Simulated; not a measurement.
# Rb2As2Pd: a trial structure relaxed, part 2 of 3

Where does Rb2As2Pd go from the start given, EuMn2P2 type (P-3m1, No. 164)?

DFT PBE, scalar-relativistic, plane waves, PAW. Earlier steps stand in the parts before.

### 3 Coarse relaxation

File input.yaml:

```yaml
crystal:
  lattice:
    - [4.8065156026, 0.0, 0.0]
    - [-2.4032578013, 4.1625646155, 0.0]
    - [0.0, 0.0, 8.1605218985]
  atoms:
    - { symbol: Rb, position: [0.3333333333, 0.6666666667, 0.62] }
    - { symbol: Rb, position: [0.6666666667, 0.3333333333, 0.38] }
    - { symbol: As, position: [0.3333333333, 0.6666666667, 0.26] }
    - { symbol: As, position: [0.6666666667, 0.3333333333, 0.74] }
    - { symbol: Pd, position: [0.0, 0.0, 0.0] }
basis:
  ecutwfc: 420
kpoints:
  mp_grid: { grid: [6, 6, 2] }
hamiltonian:
  xc: pbe
scf:
  occupations: { method: gaussian, width: 0.1 }
  lower_state_search: "off"
output:
  forces: true
  stress: true
  eigenvalues: true
relax:
  adjacent_minimum: "off"
  f_tol: 0.04
  max_steps: 70
  cell: { stress_tol: 0.4 }
```

Started as:

```sh
$ dft run input.yaml --threads 1 --pin off --max-ram 2560MiB --backend cpu --events-out ev --progress --plain --runs-dir out
```

The log of the run:

```text
Warning: RAYON_NUM_THREADS=1 ignored (pool sized by the plan → 1); use --threads N
Engine: dft, aarch64-unknown-linux-gnu
Pseudopotentials: kind: paw
Pseudopotential: Rb, paw, valence charge 9, recommended cutoff 420 eV (normal), Rb.paw
Pseudopotential: As, paw, valence charge 15, recommended cutoff 420 eV (normal), As.paw
Pseudopotential: Pd, paw, valence charge 18, recommended cutoff 420 eV (normal), Pd.paw
Functional definition: PBE
  parameter kappa = 0.804
  parameter beta = 0.06672455060314922
  exchange = pbe_x(kappa = kappa, mu = beta*pi^2/3)
  correlation = pbe_c(beta = beta)
Crystal: 5 atoms, lattice volume = 163.271 Å³
Basis set: ecut = 420 eV, 3171 PW (Γ), exchange–correlation on 72×72×120 points (8 copies of the dense FFT grid, shifted against one another)
Bands: 40, of which v1, the nominal top of the filled ones, is band 33 counted from 1 (32 counted from 0)
Symmetry: 12 space group operations
Space group: P-3m1 (ITA 164), of the structure as read, at distance tolerance 5.5e-5 Å
k-points: 14 of 72
Non-local potential: Rb, projectors of the file, l = 0: 3, l = 1: 2, l = 2: 2
Non-local potential: As, projectors of the file, l = 0: 2, l = 1: 2, l = 2: 3, l = 3: 1
Non-local potential: Pd, projectors of the file, l = 0: 2, l = 1: 2, l = 2: 2, l = 3: 1
PAW form: soft (Blöchl's): semilocal exchange-correlation on the pseudo side does not see the compensation charge
PAW one-centre angular grid: Rb, 110 points (default); XC on 64 Gauss nodes
PAW one-centre angular grid: As, 590 points (default); XC on 64 Gauss nodes
PAW one-centre angular grid: Pd, 590 points (default); XC on 64 Gauss nodes
Initial density: superposition of atomic densities (neutral atoms: chi_scale 0, normalization atom), corrected by the library's trained network
Initial wavefunctions: pseudopotential atomic-orbital guess
Functional: x = pbe(κ = 0.804, μ = 0.2195149727645171), c = pbe(β = 0.06672455060314922)
SCF iter   1: F=—  HF=-23214.461150 eV  |F-HF|=—  |Δ(HF+E_count)|=         —  Δρ=5.05e-3  dr2=6.99e-2  ethr=1.77e-3  ⟨swp⟩=7.2  Hψ=2327  notcnv=0
preconditioner: auto → LDOS  [metal: Δε(μ)=0.084 eV  Ē_g=8.582 eV  σ=0.100 eV  W_gap=0.45  n_scr=36 (ndim 8)  ℏωp=16.9 eV  f_vac=0.079  D(μ)=5.28/eV (n_scr^D=36)  β→1.0]
SCF iter   2: F=—  HF=-23214.454036 eV  |F-HF|=—  |Δ(HF+E_count)|=   7.11e-3  Δρ=2.01e-3  dr2=7.60e-3  ethr=1.06e-4  ⟨swp⟩=2.0  Hψ=891  notcnv=0  defer=8
SCF iter   3: F=—  HF=-23214.453775 eV  |F-HF|=—  |Δ(HF+E_count)|=   2.62e-4  Δρ=6.53e-4  dr2=1.31e-3  ethr=1.15e-5  ⟨swp⟩=2.0  Hψ=785  notcnv=0  defer=9
SCF iter   4: F=—  HF=-23214.453615 eV  |F-HF|=—  |Δ(HF+E_count)|=   1.59e-4  Δρ=2.21e-4  dr2=1.51e-4  ethr=1.99e-6  ⟨swp⟩=2.0  Hψ=763  notcnv=0  defer=9
SCF iter   5: F=—  HF=-23214.453602 eV  |F-HF|=—  |Δ(HF+E_count)|=   1.31e-5  Δρ=1.16e-4  dr2=3.32e-5  ethr=2.28e-7  ⟨swp⟩=2.0  Hψ=953  notcnv=0  defer=9
SCF iter   6: F=—  HF=-23214.453508 eV  |F-HF|=—  |Δ(HF+E_count)|=   9.42e-5  Δρ=2.86e-5  dr2=2.07e-6  ethr=5.03e-8  ⟨swp⟩=2.0  Hψ=953  notcnv=0  defer=9
SCF iter   7: F=-23214.453508 eV  HF=-23214.453508 eV  |F-HF|=1.16e-7  |Δ(HF+E_count)|=   1.23e-7  Δρ=8.21e-6  dr2=9.00e-8  ethr=1.52e-10  ⟨swp⟩=8.8  Hψ=2997  notcnv=0
SCF 1 converged in 7 iterations: F = -23214.453508 eV  dr2 = 9.00e-8
relax step   1: F+E_penalty+E_count = -23214.45350775 eV  Δ(F+E_penalty+E_count) = +0.000e0 eV  max|allowed force component| = 3.521e0 eV/Å  Δτ_max = 0.0000 Å  P = +3.095 GPa  Ω = 163.271 Å³  (7 SCF iters, dr2 threshold 1.00e-7 eV, accepted)
Crystal: 5 atoms, lattice volume = 165.875 Å³
Basis set: ecut = 420 eV, 3213 PW (Γ), exchange–correlation on 72×72×120 points (8 copies of the dense FFT grid, shifted against one another)
Initial density: handed on by an earlier stage of this run
Initial wavefunctions: those handed on with the density
iter 1 solved again at ethr=1.19e-4 eV; its pass at ethr=3.10e-3 eV (dr2=7.85e-2 eV) is discarded
SCF iter   1: F=—  HF=-23215.848039 eV  |F-HF|=—  |Δ(HF+E_count)|=         —  Δρ=8.01e-3  dr2=8.17e-2  ethr=1.19e-4  ⟨swp⟩=1.0  Hψ=2732  notcnv=0
preconditioner: auto → LDOS  [metal: Δε(μ)=0.085 eV  Ē_g=8.679 eV  σ=0.100 eV  W_gap=0.45  n_scr=36 (ndim 8)  ℏωp=16.8 eV  f_vac=0.076  D(μ)=2.57/eV (n_scr^D=10)  β→1.0]
SCF iter   2: F=—  HF=-23215.841121 eV  |F-HF|=—  |Δ(HF+E_count)|=   6.92e-3  Δρ=5.78e-3  dr2=7.27e-2  ethr=1.19e-4  ⟨swp⟩=2.0  Hψ=1106  notcnv=0
SCF iter   3: F=—  HF=-23215.831220 eV  |F-HF|=—  |Δ(HF+E_count)|=   9.90e-3  Δρ=1.95e-3  dr2=8.78e-3  ethr=1.10e-4  ⟨swp⟩=2.1  Hψ=740  notcnv=0
SCF iter   4: F=—  HF=-23215.830759 eV  |F-HF|=—  |Δ(HF+E_count)|=   4.60e-4  Δρ=3.83e-4  dr2=2.81e-4  ethr=1.33e-5  ⟨swp⟩=2.0  Hψ=624  notcnv=0
SCF iter   5: F=—  HF=-23215.830694 eV  |F-HF|=—  |Δ(HF+E_count)|=   6.56e-5  Δρ=1.08e-4  dr2=1.99e-5  ethr=4.26e-7  ⟨swp⟩=2.0  Hψ=798  notcnv=0
SCF iter   6: F=—  HF=-23215.830705 eV  |F-HF|=—  |Δ(HF+E_count)|=   1.07e-5  Δρ=2.25e-5  dr2=8.72e-7  ethr=3.01e-8  ⟨swp⟩=2.0  Hψ=801  notcnv=0
SCF iter   7: F=-23215.830705 eV  HF=-23215.830705 eV  |F-HF|=2.17e-8  |Δ(HF+E_count)|=   5.62e-7  Δρ=5.03e-6  dr2=5.24e-8  ethr=7.58e-10  ⟨swp⟩=6.2  Hψ=2313  notcnv=0
SCF 2 converged in 7 iterations: F = -23215.830705 eV  dr2 = 5.24e-8
relax step   2: F+E_penalty+E_count = -23215.83070507 eV  Δ(F+E_penalty+E_count) = -1.377e0 eV  max|allowed force component| = 2.951e0 eV/Å  Δτ_max = 0.1986 Å  P = +0.046 GPa  Ω = 165.875 Å³  energy of the carried Pulay correction = -1.981e-4 eV  (7 SCF iters, dr2 threshold 5.00e-7 eV, accepted)
Crystal: 5 atoms, lattice volume = 163.723 Å³
Basis set: ecut = 420 eV, 3159 PW (Γ), exchange–correlation on 72×72×120 points (8 copies of the dense FFT grid, shifted against one another)
iter 1 solved again at ethr=4.00e-4 eV; its pass at ethr=3.10e-3 eV (dr2=2.64e-1 eV) is discarded
SCF iter   1: F=—  HF=-23217.005317 eV  |F-HF|=—  |Δ(HF+E_count)|=         —  Δρ=1.15e-2  dr2=2.82e-1  ethr=4.00e-4  ⟨swp⟩=1.0  Hψ=2796  notcnv=0
preconditioner: auto → LDOS  [insulator: Δε(μ)=0.157 eV  Ē_g=8.792 eV  σ=0.100 eV  W_gap=0.73  n_scr=36 (ndim 8)  ℏωp=16.9 eV  f_vac=0.073  D(μ)=0.90/eV (n_scr^D=2)  ε∞_Penn≈4.7  β→1.0]
SCF iter   2: F=—  HF=-23217.181585 eV  |F-HF|=—  |Δ(HF+E_count)|=   1.76e-1  Δρ=2.42e-2  dr2=1.94e0  ethr=4.00e-4  ⟨swp⟩=3.1  Hψ=1193  notcnv=0  recentre
SCF iter   3: F=—  HF=-23216.975181 eV  |F-HF|=—  |Δ(HF+E_count)|=   2.06e-1  Δρ=4.84e-3  dr2=3.89e-2  ethr=4.00e-4  ⟨swp⟩=3.0  Hψ=1233  notcnv=0  defer=20
SCF iter   4: F=—  HF=-23216.971911 eV  |F-HF|=—  |Δ(HF+E_count)|=   3.27e-3  Δρ=9.34e-4  dr2=1.61e-3  ethr=5.89e-5  ⟨swp⟩=2.0  Hψ=683  notcnv=0  defer=20
SCF iter   5: F=—  HF=-23216.971647 eV  |F-HF|=—  |Δ(HF+E_count)|=   2.64e-4  Δρ=2.57e-4  dr2=1.26e-4  ethr=2.44e-6  ⟨swp⟩=2.0  Hψ=667  notcnv=0  defer=20
SCF iter   6: F=—  HF=-23216.971584 eV  |F-HF|=—  |Δ(HF+E_count)|=   6.28e-5  Δρ=4.65e-5  dr2=2.13e-6  ethr=1.91e-7  ⟨swp⟩=2.2  Hψ=773  notcnv=0  defer=20
SCF iter   7: F=—  HF=-23216.971586 eV  |F-HF|=—  |Δ(HF+E_count)|=   1.95e-6  Δρ=1.61e-5  dr2=7.09e-7  ethr=7.58e-10  ⟨swp⟩=10.8  Hψ=2606  notcnv=0
SCF iter   8: F=-23216.971586 eV  HF=-23216.971586 eV  |F-HF|=8.40e-8  |Δ(HF+E_count)|=   1.70e-7  Δρ=5.51e-6  dr2=9.83e-8  ethr=7.58e-10  ⟨swp⟩=4.9  Hψ=1969  notcnv=0
SCF 3 converged in 8 iterations: F = -23216.971586 eV  dr2 = 9.83e-8
relax step   3: F+E_penalty+E_count = -23216.97158578 eV  Δ(F+E_penalty+E_count) = -1.141e0 eV  max|allowed force component| = 2.606e0 eV/Å  Δτ_max = 0.1981 Å  P = -1.950 GPa  Ω = 163.723 Å³  energy of the carried Pulay correction = -3.459e-5 eV  (8 SCF iters, dr2 threshold 5.00e-7 eV, accepted)
[... from here on, the SCF cycles and remarks between the steps are left out ...]
relax step   4: F+E_penalty+E_count = -23218.02206325 eV  Δ(F+E_penalty+E_count) = -1.050e0 eV  max|allowed force component| = 2.264e0 eV/Å  Δτ_max = 0.1975 Å  P = -3.264 GPa  Ω = 159.101 Å³  energy of the carried Pulay correction = +3.238e-4 eV  (7 SCF iters, dr2 threshold 5.00e-7 eV, accepted)
relax step   5: F+E_penalty+E_count = -23218.99430122 eV  Δ(F+E_penalty+E_count) = -9.722e-1 eV  max|allowed force component| = 1.861e0 eV/Å  Δτ_max = 0.1976 Å  P = -3.739 GPa  Ω = 152.596 Å³  energy of the carried Pulay correction = +8.461e-4 eV  (7 SCF iters, dr2 threshold 5.00e-7 eV, accepted)
relax step   6: F+E_penalty+E_count = -23219.82072285 eV  Δ(F+E_penalty+E_count) = -8.264e-1 eV  max|allowed force component| = 1.375e0 eV/Å  Δτ_max = 0.1972 Å  P = -2.930 GPa  Ω = 145.014 Å³  energy of the carried Pulay correction = +1.483e-3 eV  (7 SCF iters, dr2 threshold 5.00e-7 eV, accepted)
relax step   7: F+E_penalty+E_count = -23220.36999032 eV  Δ(F+E_penalty+E_count) = -5.493e-1 eV  max|allowed force component| = 6.883e-1 eV/Å  Δτ_max = 0.1949 Å  P = -0.619 GPa  Ω = 137.947 Å³  energy of the carried Pulay correction = +2.105e-3 eV  (7 SCF iters, dr2 threshold 5.00e-7 eV, accepted)
relax step   8: F+E_penalty+E_count = -23220.53152962 eV  Δ(F+E_penalty+E_count) = -1.615e-1 eV  max|allowed force component| = 3.563e-1 eV/Å  Δτ_max = 0.1948 Å  P = +2.994 GPa  Ω = 134.622 Å³  energy of the carried Pulay correction = +2.408e-3 eV  (8 SCF iters, dr2 threshold 5.00e-7 eV, accepted)
relax step   9: F+E_penalty+E_count = -23220.68641353 eV  Δ(F+E_penalty+E_count) = -1.549e-1 eV  max|allowed force component| = 1.197e-1 eV/Å  Δτ_max = 0.1200 Å  P = +1.275 GPa  Ω = 143.336 Å³  energy of the carried Pulay correction = +1.628e-3 eV  (10 SCF iters, dr2 threshold 5.00e-7 eV, accepted)
relax step  10: F+E_penalty+E_count = -23220.81430745 eV  Δ(F+E_penalty+E_count) = -1.279e-1 eV  max|allowed force component| = 2.786e-3 eV/Å  Δτ_max = 0.0377 Å  P = +0.518 GPa  Ω = 148.749 Å³  energy of the carried Pulay correction = +1.165e-3 eV  (7 SCF iters, dr2 threshold 5.00e-7 eV, accepted)
relax step  11: F+E_penalty+E_count = -23220.93183365 eV  Δ(F+E_penalty+E_count) = -1.175e-1 eV  max|allowed force component| = 2.546e-2 eV/Å  Δτ_max = 0.0497 Å  P = +0.565 GPa  Ω = 151.856 Å³  energy of the carried Pulay correction = +9.069e-4 eV  (8 SCF iters, dr2 threshold 5.00e-7 eV, accepted)
relax step  12: F+E_penalty+E_count = -23221.02352593 eV  Δ(F+E_penalty+E_count) = -9.169e-2 eV  max|allowed force component| = 4.238e-2 eV/Å  Δτ_max = 0.0359 Å  P = +0.439 GPa  Ω = 155.294 Å³  energy of the carried Pulay correction = +6.269e-4 eV  (8 SCF iters, dr2 threshold 5.00e-7 eV, accepted)
relax step  13: F+E_penalty+E_count = -23221.06962437 eV  Δ(F+E_penalty+E_count) = -4.610e-2 eV  max|allowed force component| = 4.263e-2 eV/Å  Δτ_max = 0.0637 Å  P = -0.043 GPa  Ω = 159.866 Å³  energy of the carried Pulay correction = +2.638e-4 eV  (7 SCF iters, dr2 threshold 5.00e-7 eV, accepted)
relax step  14: F+E_penalty+E_count = -23221.07004612 eV  Δ(F+E_penalty+E_count) = -4.218e-4 eV  max|allowed force component| = 1.593e-1 eV/Å  Δτ_max = 0.0284 Å  P = -0.085 GPa  Ω = 158.590 Å³  energy of the carried Pulay correction = +3.641e-4 eV  (9 SCF iters, dr2 threshold 1.14e-7 eV, accepted)
relax step  15: F+E_penalty+E_count = -23221.07359503 eV  Δ(F+E_penalty+E_count) = -3.549e-3 eV  max|allowed force component| = 2.680e-2 eV/Å  Δτ_max = 0.0186 Å  P = +0.052 GPa  Ω = 158.719 Å³  energy of the carried Pulay correction = +3.539e-4 eV  (6 SCF iters, dr2 threshold 5.00e-7 eV, accepted)
relax step  16: F+E_penalty+E_count = -23221.13070932 eV  Δ(F+E_penalty+E_count) = -5.711e-2 eV  max|allowed force component| = 2.316e-2 eV/Å  Δτ_max = 0.0000 Å  P = +0.599 GPa  Ω = 158.719 Å³  stress off target by 1.69e0 GPa  SCF on the basis re-selected at this cell (its energy is not comparable with the rows above)  (8 SCF iters)
relax step  17: F+E_penalty+E_count = -23221.18458830 eV  Δ(F+E_penalty+E_count) = -5.388e-2 eV  max|allowed force component| = 1.899e-2 eV/Å  Δτ_max = 0.0553 Å  P = +0.340 GPa  Ω = 163.723 Å³  energy of the carried Pulay correction = -3.490e-4 eV  (7 SCF iters, dr2 threshold 5.00e-7 eV, accepted)
relax step  18: F+E_penalty+E_count = -23221.20900211 eV  Δ(F+E_penalty+E_count) = -2.441e-2 eV  max|allowed force component| = 4.527e-2 eV/Å  Δτ_max = 0.0643 Å  P = +0.118 GPa  Ω = 169.286 Å³  energy of the carried Pulay correction = -7.304e-4 eV  (8 SCF iters, dr2 threshold 5.00e-7 eV, accepted)
relax step  19: F+E_penalty+E_count = -23221.21409506 eV  Δ(F+E_penalty+E_count) = -5.093e-3 eV  max|allowed force component| = 1.759e-2 eV/Å  Δτ_max = 0.0022 Å  P = +0.133 GPa  Ω = 170.152 Å³  energy of the carried Pulay correction = -7.569e-4 eV  (7 SCF iters, dr2 threshold 5.00e-7 eV, accepted)
Basis set: ecut = 420 eV, 3295 PW (Γ), exchange–correlation on 60×60×150 points (8 copies of the dense FFT grid, shifted against one another)
iter 1 solved again at ethr=1.14e-7 eV; its pass at ethr=3.10e-3 eV (dr2=7.51e-5 eV) is discarded
SCF iter   1: F=—  HF=-23221.217008 eV  |F-HF|=—  |Δ(HF+E_count)|=         —  Δρ=1.82e-4  dr2=6.98e-6  ethr=1.14e-7  ⟨swp⟩=3.9  Hψ=3875  notcnv=0
preconditioner: auto → LDOS  [metal: Δε(μ)=0.050 eV  Ē_g=9.502 eV  σ=0.100 eV  W_gap=0.26  n_scr=38 (ndim 8)  ℏωp=16.6 eV  f_vac=0.242  D(μ)=2.66/eV (n_scr^D=4)  β→1.0]
SCF iter   2: F=—  HF=-23221.217494 eV  |F-HF|=—  |Δ(HF+E_count)|=   4.86e-4  Δρ=6.87e-5  dr2=8.46e-6  ethr=1.06e-8  ⟨swp⟩=2.0  Hψ=1026  notcnv=0
SCF iter   3: F=—  HF=-23221.217501 eV  |F-HF|=—  |Δ(HF+E_count)|=   7.33e-6  Δρ=3.79e-5  dr2=2.78e-6  ethr=1.06e-8  ⟨swp⟩=2.0  Hψ=1012  notcnv=0
SCF iter   4: F=—  HF=-23221.217211 eV  |F-HF|=—  |Δ(HF+E_count)|=   2.90e-4  Δρ=1.08e-5  dr2=2.30e-7  ethr=4.21e-9  ⟨swp⟩=2.0  Hψ=630  notcnv=0
SCF iter   5: F=—  HF=-23221.217211 eV  |F-HF|=—  |Δ(HF+E_count)|=   2.32e-8  Δρ=1.86e-6  dr2=7.49e-9  ethr=3.48e-10  ⟨swp⟩=2.0  Hψ=665  notcnv=0
SCF iter   6: F=-23221.217211 eV  HF=-23221.217211 eV  |F-HF|=4.44e-10  |Δ(HF+E_count)|=   1.32e-9  Δρ=2.82e-7  dr2=6.54e-10  ethr=4.85e-12  ⟨swp⟩=5.1  Hψ=2058  notcnv=0
SCF 20 converged in 6 iterations: F = -23221.217211 eV  dr2 = 6.54e-10
relax step  20: F+E_penalty+E_count = -23221.21721096 eV  Δ(F+E_penalty+E_count) = -3.116e-3 eV  max|allowed force component| = 1.771e-2 eV/Å  Δτ_max = 0.0000 Å  P = +0.172 GPa  Ω = 170.152 Å³  stress off target by 2.07e-1 GPa  SCF on the basis re-selected at this cell (its energy is not comparable with the rows above)  (6 SCF iters)
basis re-selected at this cell: Δ(F+E_penalty+E_count) = -3.116e-3 eV, ΔP = +0.039 GPa vs the last step (what re-selecting the basis moved, of the pressure what is left beyond the Pulay correction that the steps carried, after the strain that the cell walked since its last selection, with what the two solves' SCF thresholds leave and, on support functions, any second-order correction that the steps lacked; it is no measure of the basis error at this ecutwfc). The dense FFT grid was sized anew with the basis: this SCF ran on 30×30×75 points, the steps before it on 30×30×72, so part of this shift can come from that change (see relax.cell in the input reference). This SCF's stress stands 2.07e-1 GPa from its target on what of the cell is left free (relax.cell.stress_tol is 4.00e-1 GPa) and its largest allowed force component is 1.77e-2 eV/Å (relax.f_tol is 4.00e-2 eV/Å): within both
SCF converged after 6 iterations
Free energy (F): -23221.217211 eV
Harris-Foulkes:  -23221.217211 eV  (|F-HF|=4.44e-10)
Internal energy: -23221.203916 eV  (E = F + TS)
E sigma→0 (E₀):  -23221.210564 eV
Entropy (-TS):   -0.013294 eV (-2.659 meV/atom)
Fermi energy:    6.960569 eV
--- Per-component energies (eV) ---
  E_band       = -1083.169355
  E_kinetic    = 1103.282189
  E_local      = -16773.712977  (includes V_loc(G=0)·N_el)
  E_nonlocal   = -777.857939
  E_hartree    = 7973.913099
  E_xc         = -588.158376
  E_vxc        = -643.884170  (∫ρ·V_xc dr)
  E_paw        = -12656.255211  (= ΣΔE_a)
  E_vpaw       = 61.174617  (= ΣTr[D̂ρ^β])
  E_aug_tail   = 0.000219  (compensation charges beyond the density's cutoff)
  E_ewald      = -1502.414919
  E_smearing   = -0.013294  (= −TS)
  E_closure    = 0.000000  (closes the sum)
  Σ components = -23221.217211   (vs F -23221.217211, Δ=0.00e0)
--- Forces (eV/Å), atoms counted from 1 ---
  atom   1  Rb     0.00000000     0.00000000    -0.01771406
  atom   2  Rb     0.00000000    -0.00000000     0.01771406
  atom   3  As     0.00000000     0.00000000     0.01389914
  atom   4  As     0.00000000    -0.00000000    -0.01389914
  atom   5  Pd    -0.00000000     0.00000000     0.00000000
  max |Σ_I F_I| component: 3.47e-18 eV/Å
--- Stress (GPa, compression-positive) ---
        0.155432      -0.000000       0.000000
       -0.000000       0.155432       0.000000
        0.000000       0.000000       0.206540
  P = ⅓ Tr σ = 0.1725 GPa (1.725 kbar)
--- Band table (eV; the first three rows and the last of 14) ---
  k-point 0: bands = ["-77.9784", "-43.8104", "-43.8104", "-43.4793", "-28.7760", "-28.7760", "-28.7721", "-28.7703", "-28.7703", "-28.7639", "-28.7614", "-28.7614", "-28.7500", "-28.7500", "-21.1167", "-21.1152", "-5.9998", "-5.3461", "-5.0810", "-5.0810", "-5.0781", "-5.0781", "-4.8436", "-2.2518", "1.8152", "1.8152", "2.9940", "3.9088", "3.9088", "5.5745", "5.8771", "6.6280", "6.9632", "6.9632", "8.3646", "8.4641", "8.4641", "9.9229", "11.7419", "11.7547"]
  k-point 1: bands = ["-77.9784", "-43.8104", "-43.8104", "-43.4793", "-28.7760", "-28.7760", "-28.7721", "-28.7703", "-28.7703", "-28.7639", "-28.7614", "-28.7614", "-28.7500", "-28.7500", "-21.1165", "-21.1153", "-5.9871", "-5.3895", "-5.0803", "-5.0803", "-5.0788", "-5.0788", "-4.8072", "-2.2602", "1.8152", "1.8152", "3.0229", "3.9088", "3.9088", "5.3703", "5.8389", "6.9641", "6.9641", "7.0319", "8.4327", "8.4617", "8.4617", "9.3763", "11.6547", "11.8644"]
  k-point 2: bands = ["-77.9784", "-43.8108", "-43.8105", "-43.4792", "-28.7759", "-28.7748", "-28.7718", "-28.7707", "-28.7698", "-28.7641", "-28.7618", "-28.7612", "-28.7514", "-28.7501", "-21.1091", "-21.1079", "-5.8353", "-5.3287", "-5.1952", "-5.1867", "-5.1052", "-5.1015", "-4.7369", "-2.4754", "1.9844", "1.9972", "3.1198", "3.7698", "3.8254", "5.3218", "5.7702", "6.2656", "6.3595", "6.7984", "8.1728", "8.7665", "8.8042", "10.3965", "10.8218", "11.4293"]
  k-point 13: bands = ["-77.9783", "-43.8116", "-43.8116", "-43.4790", "-28.7770", "-28.7700", "-28.7700", "-28.7672", "-28.7672", "-28.7663", "-28.7648", "-28.7597", "-28.7597", "-28.7502", "-21.0823", "-21.0823", "-5.4636", "-5.4636", "-5.3637", "-5.3590", "-5.1942", "-5.1942", "-3.6428", "-3.6428", "1.9056", "2.5697", "2.5697", "3.5803", "3.5803", "4.1432", "5.3523", "5.3523", "5.9011", "8.6032", "8.6032", "8.8517", "9.2481", "9.2481", "10.3827", "11.8338"]
--- Relaxed structure (18 steps of the walk, 18 accepted, 2 SCFs on fresh bases) ---
  F+E_penalty+E_count = -23221.21721096 eV   max|allowed force component| = 1.771e-2 eV/Å   (the final SCF, on the basis selected at the relaxed cell)
  cell:  # Å, volume = 170.1523 Å³
    - [4.225163042855323, -1.1291279467446981e-34, 1.8081406923126124e-16]
    - [-2.1125815214276615, 3.659098530243869, -9.040703461563061e-17]
    - [3.0698686814355683e-16, 2.4298457382790805e-32, 11.005763037801888]
  atoms:
    - { symbol: Rb, position: [0.33333333333333326, 0.6666666666666665, 0.7096823128793087] }
    - { symbol: Rb, position: [0.6666666666666666, 0.33333333333333326, 0.29031768712069117] }
    - { symbol: As, position: [0.3333333333333332, 0.6666666666666665, 0.08226993693598306] }
    - { symbol: As, position: [0.6666666666666666, 0.33333333333333326, 0.9177300630640165] }
    - { symbol: Pd, position: [7.5293655499656205e-34, -1.4063504355708933e-34, -2.1257506536385492e-20] }
```

Run time: 2.5 min. Hardware: 1 thread of Arm Neoverse V1, shared host; peak memory 0.46 GiB.

Relaxation path:

```
step  energy from step 1 (eV/cell)  largest force component (eV/Å)  pressure (GPa)  volume (Å³)
   1                        0.0000                          3.5213            3.09       163.27
   2                       -1.3772                          2.9512            0.05       165.88
   3                       -2.5181                          2.6059           -1.95       163.72
   4                       -3.5686                          2.2644           -3.26       159.10
   5                       -4.5408                          1.8615           -3.74       152.60
   6                       -5.3672                          1.3755           -2.93       145.01
   7                       -5.9165                          0.6883           -0.62       137.95
   8                       -6.0780                          0.3563            2.99       134.62
   9                       -6.2329                          0.1197            1.28       143.34
  10                       -6.3608                          0.0028            0.52       148.75
  11                       -6.4783                          0.0255            0.57       151.86
  12                       -6.5700                          0.0424            0.44       155.29
  13                       -6.6161                          0.0426           -0.04       159.87
  14                       -6.6165                          0.1593           -0.08       158.59
  15                       -6.6201                          0.0268            0.05       158.72
  16                       -6.6772                          0.0232            0.60       158.72
  17                       -6.7311                          0.0190            0.34       163.72
  18                       -6.7555                          0.0453            0.12       169.29
  19                       -6.7606                          0.0176            0.13       170.15
  20                       -6.7637                          0.0177            0.17       170.15
```

Step 1 is the start. Steps 16, 20 each repeat the geometry before them on a plane-wave basis chosen anew, so the energy can jump there without any move.

|  | before | after | change |
| --- | --- | --- | --- |
| a (Å) | 4.807 | 4.225 | -12.1 % |
| b (Å) | 4.807 | 4.225 | -12.1 % |
| c (Å) | 8.161 | 11.006 | +34.9 % |
| volume (Å³/atom) | 32.65 | 34.03 | +4.2 % |
| shortest distance (Å) | 2.938 | 2.602 | -11.4 % |
| space group (0.01 Å) | P-3m1 | P-3m1 | same |

Forces and stress were held to the start's 12 operations: a distortion of lower symmetry was not tested.

(Continued in part 3 of 3.)
